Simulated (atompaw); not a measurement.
# A PAW (atompaw) potential for lithium, from input to tests

Task: generate the file, and judge it by its logarithmic derivatives, its ghosts and its cutoff.

The numbers are computed with atompaw 4.2.0.5 (PBE, scalar-relativistic, spin-unpolarised reference atom).

## Step 1: Settings

The settings as typed:

| Property | Result |
| --- | --- |
| element | lithium (Li, Z = 3) |
| type | PAW |
| frozen core | [He] |
| valence charge | 1 |
| reference configuration | 2s1 2p0 |
| partial waves | 2s (bound); 2s channel at 0.25 Ry; 2p (bound, empty); 2p channel at 0.75 Ry; 3d channel at 0.15 Ry; 3d channel at 1.4 Ry |
| local potential | bessel scheme, radius 2.95 bohr |
| core correction | smooth core density matched at 2.25 bohr |
| augmentation charge | besselshape compensation charge, radius 2.35 bohr; PAW radius 3.00 bohr; waves and projectors: bloechl |

The outer shells as boxes (Hund's rule for the drawing; the calculation is spin-unpolarised):

```
[He] core
2s [↑ ]
2p [  ][  ][  ]
```

An earlier all-electron run gives the scale for the radii.

All-electron outer shells of the reference configuration (PBE, scalar-relativistic, ld1.x):

```json
{"shell": "1s", "level (eV)": "-51.85", "outermost node (bohr)": "–", "outermost maximum (bohr)": "0.36"}
{"shell": "2s", "level (eV)": "-2.87", "outermost node (bohr)": "0.83", "outermost maximum (bohr)": "3.12"}
{"shell": "2p", "level (eV)": "-1.09", "outermost node (bohr)": "–", "outermost maximum (bohr)": "3.81"}
```

## Step 2: The generation run

Li.input reads:

```
Li 3
GGA-PBE scalarrelativistic loggrid 1500 logderivrange -2 5 176
2 2 0 0 0 0
2 0 1
2 1 0
0 0 0
c
v
v
2
3.00 2.35 2.95 2.25
y
0.25
n
y
0.75
n
y
0.15
y
1.4
n
bloechl besselshape
bessel
PWSCFOUT
UPFDX 0.0125d0 UPFXMIN -7.d0 UPFZMESH 3.d0
END
```

Command:

```sh
$ atompaw < Li.input > Li.log
```

Output in the file Li (summary file):

```text
 Completed calculations for Li (AE)

 Exchange-correlation type: GGA, Perdew-Burke-Ernzerhof

 Radial integration grid is logarithmic 
 r0 =   2.3230853E-03 h =   6.9692560E-03   n =      1500 rmax =   8.0000000E+01

 Scalar relativistic calculation

 AEatom converged in  20 iterations
   nz     =   3.00
   delta  =       3.632946259301E-17

 All Electron Orbital energies:         
  n  l      occupancy      energy
  1  0      2.0000000E+00 -3.8112491E+00
  2  0      1.0000000E+00 -2.1124894E-01
  2  1      0.0000000E+00 -8.0103356E-02

 Total energy
   Total                    :      -14.90439578696278

 ---
 Completed calculations for Li (SC)

 Exchange-correlation type: GGA, Perdew-Burke-Ernzerhof

 Radial integration grid is logarithmic 
 r0 =   2.3230853E-03 h =   6.9692560E-03   n =      1500 rmax =   8.0000000E+01

 Scalar relativistic calculation

 SCatom converged in   1 iterations
   nz     =   3.00
   delta  =       1.873899400121E-19

 Valence Electron Orbital energies:         
  n  l      occupancy      energy
   2  0      1.0000000E+00 -2.1124894E-01
   2  1      0.0000000E+00 -8.0103356E-02

 Total energy
   Total                    :      -14.90439578696091
   Valence                  :       -3.69947760279468

 PAW parameters: 
       lmax =            2
         rc =    3.0004496019213001     
        irc =         1029
   rc_shape =    2.3504910837878472     
    rc_vloc =    2.9588857606856043     
    rc_core =    2.2541355175618176     
   Vloc: truncated form - Vps(r)=A.sin(qr)/r for r<rc
   Projector type: Bloechl + Gram-Schmidt ortho.
   Bessel compensation charge shape zeroed at   2.3505E+00

 Number of basis functions     6
 No.   n  nodes  l      Energy         Cp coeff         Occ
  1    2    1    0   -0.2112489E+00 -0.9885244E+00  0.1000000E+01
  2  999    2    0    0.2500000E+00  0.6285581E+01  0.0000000E+00
  3    2    0    1   -0.8010336E-01  0.1325075E+01  0.0000000E+00
  4  999    1    1    0.7500000E+00  0.1305848E+02  0.0000000E+00
  5  999    0    2    0.1500000E+00  0.7490847E+00  0.0000000E+00
  6  999    1    2    0.1400000E+01  0.1627388E+02  0.0000000E+00

 Eigenvalues of overlap operator (in the basis of projectors):
    1        2.77925665E-02
    2        6.72917509E-02
    3        1.60242266E-01
    4        2.63825964E+00
    5        4.09009649E+00
    6        5.79519456E+00

 Orbital leakage outside PAW augmentation regions
   orb  is_core?  %out_of_sphere
   1 0    T           0.01
   2 0    F          67.18
   2 1    F          79.62

 Summary of PAW energies
   Total valence energy     :     -3.69947782304758
   Smooth energy            :      0.40804160068607
   One center               :     -4.10751942373365
   Smooth kinetic           :      0.13642321824443
   Vloc energy              :      0.05520986526830
   Smooth exch-corr         :     -0.24490251154640
   One-center xc            :     -3.32911103300977
```

Run time: 1.4 s. Hardware: 1 thread, shared host.

Partial waves on a coarse radial grid (AE all-electron, PS pseudo):

```
r (bohr)    2s AE   2s PS   2p AE   2p PS
   0.115  -0.1319  0.0231  0.0053  0.0020
   0.231  -0.1830  0.0466  0.0183  0.0080
   0.346  -0.1852  0.0700  0.0356  0.0177
   0.462  -0.1591  0.0940  0.0556  0.0310
   0.577  -0.1171  0.1181  0.0769  0.0472
   0.692  -0.0668  0.1426  0.0989  0.0659
   0.808  -0.0124  0.1676  0.1211  0.0869
   0.923   0.0422  0.1928  0.1430  0.1091
   1.038   0.0955  0.2184  0.1645  0.1323
   1.154   0.1467  0.2443  0.1855  0.1562
   1.269   0.1942  0.2700  0.2057  0.1798
   1.385   0.2385  0.2958  0.2252  0.2032
   1.500   0.2785  0.3210  0.2436  0.2258
   1.615   0.3147  0.3456  0.2610  0.2474
   1.731   0.3474  0.3696  0.2777  0.2680
   1.846   0.3767  0.3922  0.2937  0.2872
   1.962   0.4034  0.4137  0.3095  0.3053
   2.077   0.4271  0.4335  0.3245  0.3218
   2.192   0.4477  0.4514  0.3386  0.3371
   2.308   0.4656  0.4675  0.3520  0.3511
   2.423   0.4805  0.4814  0.3642  0.3638
   2.538   0.4928  0.4931  0.3755  0.3753
   2.654   0.5026  0.5027  0.3858  0.3857
   2.769   0.5099  0.5099  0.3950  0.3950
   2.885   0.5151  0.5151  0.4032  0.4032
   3.000   0.5182  0.5182  0.4103  0.4103
```

## Step 3: Logarithmic derivatives

Taken from the files of the generation run. The phase is arctan(r·u′/u) with u = r·R, unwrapped, with energies in Ry. A pole is an energy at which the radial function vanishes at the test radius. The pseudo phase is shifted by a multiple of π to meet the all-electron one at the reference energy. Levels narrower than the energy grid can be missing from the poles. The last column is the largest difference on the grid between −1 and +1 Ry.

```tsv
channel	radius (bohr)	reference (Ry)	poles AE	poles PS	window around the reference with phases within 0.05 rad (Ry)	largest difference near zero (rad)
s	3.00	-0.21	1.01	0.62, 1.06	below 0.6	3.130
p	3.00	-0.08	0.94, 4.67	0.94, 2.50	below 1.6	0.001
d	3.00	0.15	2.73	2.37, 3.14	below 2.3	0.001
```

Phases (rad) along the scan:

```
E (Ry)    s AE    s PS    p AE    p PS
 -2.00   1.302   1.300   1.322   1.321
 -1.52   1.248   1.246   1.281   1.280
 -1.04   1.145   1.144   1.211   1.210
 -0.56   0.863   0.863   1.053   1.053
 -0.08  -0.397  -0.397   0.397   0.397
  0.40  -1.313  -1.314  -1.177  -1.177
  0.88  -1.536  -4.667  -1.545  -1.545
  1.36  -1.651  -4.772  -1.710  -1.717
  1.84  -1.756  -4.851  -1.905  -2.064
  2.32  -1.920  -4.934  -2.533  -4.555
  2.80  -2.418  -5.051  -4.086  -4.852
  3.28  -3.895  -5.275  -4.473  -5.080
  3.76  -4.400  -5.856  -4.599  -5.682
  4.24  -4.551  -6.869  -4.668  -6.995
  4.72  -4.625  -7.355  -4.717  -7.462
```

## Step 4: Cutoff and ghost test in a Bessel basis

A separate test, outside the generator: the pseudo-atom's Hamiltonian at the reference potential is diagonalised in spherical Bessel functions j_l(qr) that vanish at 20 bohr, with q² up to the cutoff.

All-electron valence levels (Ry): 2s -0.2112, 2p -0.0801. The lowest levels of each channel (Ry) by cutoff; the last column sums, over occupied levels, occupation times the distance from the level at 400 Ry. A positive value at high cutoff is not a bound level.

```
cutoff (Ry)     s #1     p #1    d #1    f #1  Σ f·Δε (mRy)
          6  -0.2112  -0.0800  0.0439  0.0982           0.0
          8  -0.2112  -0.0800  0.0439  0.0982           0.0
         10  -0.2112  -0.0800  0.0439  0.0982           0.0
        400  -0.2112  -0.0801  0.0439  0.0982           0.0
```

The sum stays within 10 mRy from 6 Ry or less and within 1 mRy from 6 Ry or less. The sum leaves out empty levels, which can need more. Ghost test: no level below the all-electron spectrum of its channel (s, p, d, f tested).

## Step 5: What came out

```
                                                quantity                          value
               cutoffs for 10 and 1 mRy, occupied levels  6 Ry or less and 6 Ry or less
                                            bound ghosts                     none found
largest phase difference near zero energy, channels read                      3.130 rad
         lowest eigenvalue of the overlap (Bessel basis)                      0.009 (s)
        share of valence orbitals outside the PAW sphere               2s 67 %, 2p 80 %
                                                UPF file                        written
```

In words: The overlap operator is nearly singular (0.009). It counts as soft on the atom at that tolerance, with 6 Ry or less needed at the looser tolerance. It is free of bound ghosts as far as tested. Near zero energy the largest phase difference among the channels read is 3.13 rad, in the s channel. A step near π is an extra or missing state, not a misfit of shape.
